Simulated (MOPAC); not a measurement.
# PM6-D3H4 run of Ge2H4Cl2 (SMILES [Cl][GeH]([Cl])[GeH3])

Aim: the vertical ionisation energy of Ge2H4Cl2 at PM6-D3H4, from 2 runs. 

The results are computed with MOPAC 23.2.5.

12 further runs of the same task are left out: 12 set aside as unsound or not needed.

### Step 1. The system as given

The species is Ge2H4Cl2 (8 atoms), meant as a singlet with charge 0. As SMILES, `[Cl][GeH]([Cl])[GeH3]`. The shape was relaxed beforehand at PM6-D3H4.

Bond lengths: Cl1–Ge2 2.159 Å, Ge2–Cl3 2.159 Å, Ge2–Ge4 2.476 Å, Ge2–H5 1.501 Å, Ge4–H6 1.529 Å, Ge4–H7 1.529 Å, Ge4–H8 1.531 Å. Some angles: Cl1–Ge2–Cl3 105.7°, Cl1–Ge2–Ge4 108.1°, Cl3–Ge2–Ge4 108.1°, Cl1–Ge2–H5 107.8°, Cl3–Ge2–H5 107.8°, Ge4–Ge2–H5 118.6°, Ge2–Ge4–H6 107.4°, Ge2–Ge4–H7 107.4°, Ge2–Ge4–H8 107.0°, H6–Ge4–H7 112.1°.

### Step 2. The harmonic vibrations at PM6-D3H4

Input file input.mop:

```
FORCE THERMO(200,600,200) PM6-D3H4 AUX(PRECISION=6) T=10M THREADS=1
Cl2Ge2H4
[Cl][GeH]([Cl])[GeH3]
Cl     1.197840 1    -2.302428 1    -0.780580 1
Ge     1.058451 1    -0.412665 1     0.253204 1
Cl     0.963452 1    -0.901488 1     2.353537 1
Ge    -1.080437 1     0.658648 1    -0.385411 1
H      2.337742 1     0.336055 1     0.014202 1
H     -1.202187 1     1.951850 1     0.420766 1
H     -1.028292 1     0.921400 1    -1.890519 1
H     -2.197864 1    -0.325821 1    -0.030533 1
```

On the command line:

```console
$ mopac input.mop
```

input.out:

```text
MOPAC v23.2.5
PM6-D3H4 CALCULATION RESULTS
[...]
           Empirical Formula: H4 Cl2 Ge2  =     8 atoms
      MOLECULAR POINT GROUP   :   Cs
[...]
 DIPOLE           X         Y         Z       TOTAL
 POINT-CHG.     2.371    -3.129    -0.076     3.926
 HYBRID        -0.444     0.586    -0.021     0.735
 SUM            1.927    -2.543    -0.097     3.192
          GRADIENT NORM =   0.00938
[...]
         ENERGY IS NOT MEANINGFULL. ZERO POINT ENERGY PRINTED
[...]
 FREQUENCY           -37.54         Ge4 -- H 6         +33.4% (-99.9%)      0.0%
[...]
 FREQUENCY            85.63         Ge2 -- Ge4         +28.7% (209.6%)      0.0%
[...]
 FREQUENCY          2244.05         Ge4 -- H 8         +68.7% ( 84.1%)     99.9%
[...]
 FREQUENCY          2249.89         Ge4 -- H 7         +50.0% ( 71.7%)     99.6%
[...]
 FREQUENCY          2316.87         Ge2 -- H 5         +98.4% ( 99.2%)    100.0%
[...]
 FREQUENCY          2349.33         Ge4 -- H 6         +33.9% ( 56.2%)     99.8%
[...]
   TEMP. (K)   PARTITION FUNCTION   H.O.F.    ENTHALPY  HEAT CAPACITY ENTROPY
                                   KCAL/MOL   CAL/MOLE    CAL/K/MOL  CAL/K/MOL
 298.00  VIB.     0.2929D+03                  3278.3662    19.3116    22.2884
         ROT.     0.6785D+06                   888.2803     2.9808    29.6644
         INT.     0.1988D+09                  4166.6465    22.2924    51.9529
         TRA.     0.3157D+28                  1480.4672     4.9680    42.0676
         TOT.                      -42.810    5647.1137    27.2604    94.0205
 200.00  VIB.     0.4410D+02                  1595.2067    14.7014    15.5006
         ROT.     0.3731D+06                   596.1613     2.9808    28.4757
[...]
           FORCE CONSTANT IN CARTESIAN COORDINATES (Millidynes/A)
    ATOM   CHEMICAL       X               Y               Z
   NUMBER   SYMBOL  FORCE CONSTANT  FORCE CONSTANT  FORCE CONSTANT
      1      Cl        2.216320        0.120857        0.130417
      2      Ge        2.587055        2.698288        3.654735
      3      Cl        0.258707        2.078476        0.130413
      4      Ge        4.067596        3.943650        3.005639
      5       H        0.500986        0.705229        2.377173
      6       H        3.045445        0.237670        0.214910
      7       H        0.528175        2.754933        0.214918
      8       H        0.694432        1.033094        1.762254
[...]
 * JOB ENDED NORMALLY *
[...]
```

It took 0.14 s on 1 thread of Intel Xeon 6975P-C (Granite Rapids), shared host.

### Step 3. The doublet cation: a single-point energy at PM6-D3H4

Input file run.mop:

```
PM6-D3H4 1SCF DOUBLET CHARGE=1 DISP AUX(PRECISION=6) T=10M THREADS=1
PM6-D3H4 energy

Cl 1.197840 1 -2.302428 1 -0.780580 1
Ge 1.058451 1 -0.412665 1 0.253204 1
Cl 0.963452 1 -0.901488 1 2.353537 1
Ge -1.080437 1 0.658648 1 -0.385411 1
H 2.337742 1 0.336055 1 0.014202 1
H -1.202187 1 1.951850 1 0.420766 1
H -1.028292 1 0.921400 1 -1.890519 1
H -2.197864 1 -0.325821 1 -0.030533 1
```

On the command line:

```console
$ mopac run.mop
```

run.out:

```text
MOPAC v23.2.5
PM6-D3H4 CALCULATION RESULTS
[...]
           Empirical Formula: H4 Cl2 Ge2  =     8 atoms
      MOLECULAR POINT GROUP   :   Cs
[...]
     SCF FIELD WAS ACHIEVED
[...]
                              SUM =        188.03789 KCAL/MOL = FINAL HEAT OF FORMATION
          TOTAL ENERGY            =       -715.29385 EV
          ELECTRONIC ENERGY       =      -1898.19383 EV
          CORE-CORE REPULSION     =       1182.89998 EV
          COSMO AREA              =        154.06 SQUARE ANGSTROMS
          COSMO VOLUME            =        153.07 CUBIC ANGSTROMS
          IONIZATION POTENTIAL    =         15.102710 EV
          ALPHA SOMO LUMO (EV)    =        -15.103 -6.212
          BETA  SOMO LUMO (EV)    =        -15.431 -9.886
          NO. OF ALPHA ELECTRONS  =         13
          NO. OF BETA  ELECTRONS  =         12
          MOLECULAR WEIGHT        =        220.1176         POINT GROUP:  Cs
[...]
                             CARTESIAN COORDINATES
   1   Cl        1.197840000    -2.302428000    -0.780580000
   2   Ge        1.058451000    -0.412665000     0.253204000
   3   Cl        0.963452000    -0.901488000     2.353537000
   4   Ge       -1.080437000     0.658648000    -0.385411000
   5    H        2.337742000     0.336055000     0.014202000
   6    H       -1.202187000     1.951850000     0.420766000
   7    H       -1.028292000     0.921400000    -1.890519000
   8    H       -2.197864000    -0.325821000    -0.030533000
           Empirical Formula: H4 Cl2 Ge2  =     8 atoms
      MOLECULAR POINT GROUP   :   Cs
[...]
              NET ATOMIC CHARGES AND DIPOLE CONTRIBUTIONS
  ATOM NO.   TYPE          CHARGE      No. of ELECS.   s-Pop       p-Pop       d-Pop
    1         Cl          -0.051209        7.0512     1.99758     5.04997     0.00366
    2         Ge           0.541670        3.4583     1.25848     2.19985
    3         Cl          -0.051196        7.0512     1.99758     5.04995     0.00366
    4         Ge           0.013175        3.9868     1.24397     2.74285
    5          H           0.144220        0.8558     0.85578
    6          H           0.134245        0.8658     0.86576
    7          H           0.134248        0.8658     0.86575
    8          H           0.134848        0.8652     0.86515
 DIPOLE           X         Y         Z       TOTAL
 POINT-CHG.    -0.680     3.656    -1.685     4.083
 HYBRID         0.313    -0.909     0.429     1.053
 SUM           -0.367     2.747    -1.255     3.043
[...]
                    (S**2)  =    0.760491
[...]
 * JOB ENDED NORMALLY *
[...]
```

Run time: 0.04 s. Hardware: 1 thread of Intel Xeon 6975P-C (Granite Rapids), shared host.

### Step 4. Results

Level: PM6-D3H4.

```
                                          quantity                 value
                run 2, PM6-D3H4: heat of formation        -42.8 kcal/mol
       run 2, PM6-D3H4: lowest harmonic wavenumber  38i cm⁻¹ (imaginary)
      run 2, PM6-D3H4: highest harmonic wavenumber             2349 cm⁻¹
                      doublet cation: total energy          -26.28656 Eh
        doublet cation: HOMO energy (over α and β)             -15.10 eV
        doublet cation: LUMO energy (over α and β)              -9.89 eV
                 doublet cation: dispersion energy          -2.41 kJ/mol
                 doublet cation: heat of formation        188.0 kcal/mol
                              doublet cation: ⟨S²⟩                 0.760
vertical ionisation energy (to the doublet cation)             10.011 eV
```

**Reading.** The vertical ionisation energy comes to 10.01 eV (966 kJ/mol). 1 mode is imaginary (lowest 38i cm⁻¹); so small a value may be numerical noise or a very soft motion.
